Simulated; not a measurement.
What does this script print? It uses the Python package of the program (0.2.0).

`freq.py`:
```python
"""Harmonic frequencies of C2H2Cl2Ge at its relaxed geometry."""

import itertools

import dft as az
from ase import Atoms
from ase.data import atomic_numbers, covalent_radii
from ase.thermochemistry import IdealGasThermo
import numpy as np


def main() -> None:
    c2h2cl2ge = (
        az.Crystal.molecule()
        .atom("Cl", (-0.1324, -2.0586, 1.9237))
        .atom("C", (-0.0893, -0.7845, 0.6674))
        .atom("C", (-0.2682, -0.4546, -0.7581))
        .atom("Cl", (-0.5591, -1.0201, -2.3556))
        .atom("Ge", (0.2706, 0.9461, 0.2611))
        .atom("H", (-0.91, 1.9751, 0.3179))
        .atom("H", (1.7497, 1.3286, -0.102))
    )

    calculation = c2h2cl2ge.calculation()
    calculation = calculation.basis(gaussian="def2-SVP").functional("b3lyp")
    symbols = [site.symbol for site in c2h2cl2ge.cartesian_sites]
    start = np.array([site.position_ang for site in c2h2cl2ge.cartesian_sites], dtype=float)
    report = calculation.relax(force_tolerance=0.003, max_steps=100).run(threads=1, backend="cpu").report
    end = np.array(report["positions_ang"])

    # pairs closer than 1.2 times the sum of covalent radii, before or after
    radius = [covalent_radii[atomic_numbers[s]] for s in symbols]
    span = lambda where, i, j: np.linalg.norm(where[i] - where[j])
    bonded = [(i, j) for i, j in itertools.combinations(range(len(symbols)), 2) if min(span(start, i, j), span(end, i, j)) < 1.2 * (radius[i] + radius[j])]
    print("pair        before    after (A)")
    for i, j in bonded:
        print(f"{symbols[i]}{i}-{symbols[j]}{j}".ljust(10), f"{span(start, i, j):8.4f} {span(end, i, j):8.4f}")
    for first, second in list(itertools.combinations(bonded, 2)):
        shared = set(first) & set(second)
        if shared and symbols[(j := shared.pop())] != "H":
            i, k = sorted((set(first) | set(second)) - {j})
            u, v = end[i] - end[j], end[k] - end[j]
            angle = np.degrees(np.arccos(np.clip(u @ v / np.linalg.norm(u) / np.linalg.norm(v), -1, 1)))
            print(f"final angle {symbols[i]}{i}-{symbols[j]}{j}-{symbols[k]}{k}: {angle:.2f} deg")

    # same settings at the minimum
    minimum = az.Crystal.molecule()
    for symbol, place in zip(symbols, end):
        minimum = minimum.atom(symbol, place.tolist())
    vibrating = (
        minimum.calculation()
        .basis(gaussian="def2-SVP")
        .functional("b3lyp")
        .phonons(temperatures=(298.15, 498.15, 100))
    )
    vib = vibrating.run(threads=1, backend="cpu").report["vibrations"]
    sums = vib["harmonic_sums"]
    modes = [m["omega_inv_cm"] for m in sums["modes_at_gamma"] if m["rigid_motion"] == "no"]
    print("frequencies (1/cm):", " ".join(f"{w:.0f}" for w in modes))
    print("imaginary modes:", sum(w < 0 for w in modes), " zero-point energy:", round(sums["zero_point_energy_ev"], 4), "eV")
    # rigid rotor and ideal gas, symmetry number taken as one
    gas = IdealGasThermo(vib_energies=[w / 8065.544 for w in modes if w > 0], geometry="linear" if len(modes) == 3 * len(symbols) - 5 else "nonlinear",
                         atoms=Atoms(symbols, positions=end), symmetrynumber=1, spin=0.0)
    print(f"H(298 K) - E = {gas.get_enthalpy(298.15, verbose=False):.4f} eV")
    print(f"S(298 K, 1 bar) = {96485.33 * gas.get_entropy(298.15, 1e5, verbose=False):.1f} J/(mol K) with symmetry number 1")

    # all hydrogen replaced by deuterium
    heavier = vibrating.phonons(masses={"H": 2.014102}).run(threads=1, backend="cpu").report["vibrations"]["harmonic_sums"]
    print("deuterated (1/cm):", " ".join(f"{m['omega_inv_cm']:.0f}" for m in heavier["modes_at_gamma"] if m["rigid_motion"] == "no"))
    print("zero-point energy falls by", round(sums["zero_point_energy_ev"] - heavier["zero_point_energy_ev"], 4), "eV")


if __name__ == "__main__":
    main()
```

Running `python freq.py` prints:
```text
pair        before    after (A)
Cl0-C1       1.7898   1.7180
C1-C2        1.4741   1.3317
C1-Ge4       1.8137   1.9357
C2-Cl3       1.7194   1.7180
C2-Ge4       1.8141   1.9358
Ge4-H5       1.5671   1.5380
Ge4-H6       1.5703   1.5380
final angle Cl0-C1-C2: 136.92 deg
final angle Cl0-C1-Ge4: 153.20 deg
final angle C2-C1-Ge4: 69.88 deg
final angle C1-C2-Cl3: 136.92 deg
final angle C1-C2-Ge4: 69.88 deg
final angle C1-Ge4-C2: 40.24 deg
final angle C1-Ge4-H5: 120.52 deg
final angle C1-Ge4-H6: 120.52 deg
final angle Cl3-C2-Ge4: 153.20 deg
final angle C2-Ge4-H5: 120.52 deg
final angle C2-Ge4-H6: 120.52 deg
final angle H5-Ge4-H6: 114.51 deg
frequencies (1/cm): 125 174 204 376 421 544 547 566 612 800 883 917 1674 2131 2141
imaginary modes: 0  zero-point energy: 0.751 eV
H(298 K) - E = 0.9456 eV
S(298 K, 1 bar) = 345.8 J/(mol K) with symmetry number 1
deuterated (1/cm): 125 166 203 319 374 394 426 514 610 618 815 917 1508 1529 1679
zero-point energy falls by 0.1189 eV
```

Reading the output:
- The frequencies are harmonic and unscaled, in a modest basis.
- b3lyp holds the VWN-RPA fit, as in Gaussian; the form of ORCA and Turbomole is b3lyp5.
- The entropy takes a symmetry number of 1; a symmetric molecule's is lower by R ln(sigma).
- Run time: 3.7 min on 1 thread of Intel(R) Xeon(R) 6975P-C (Granite Rapids) (shared host), peak memory 0.39 GiB.
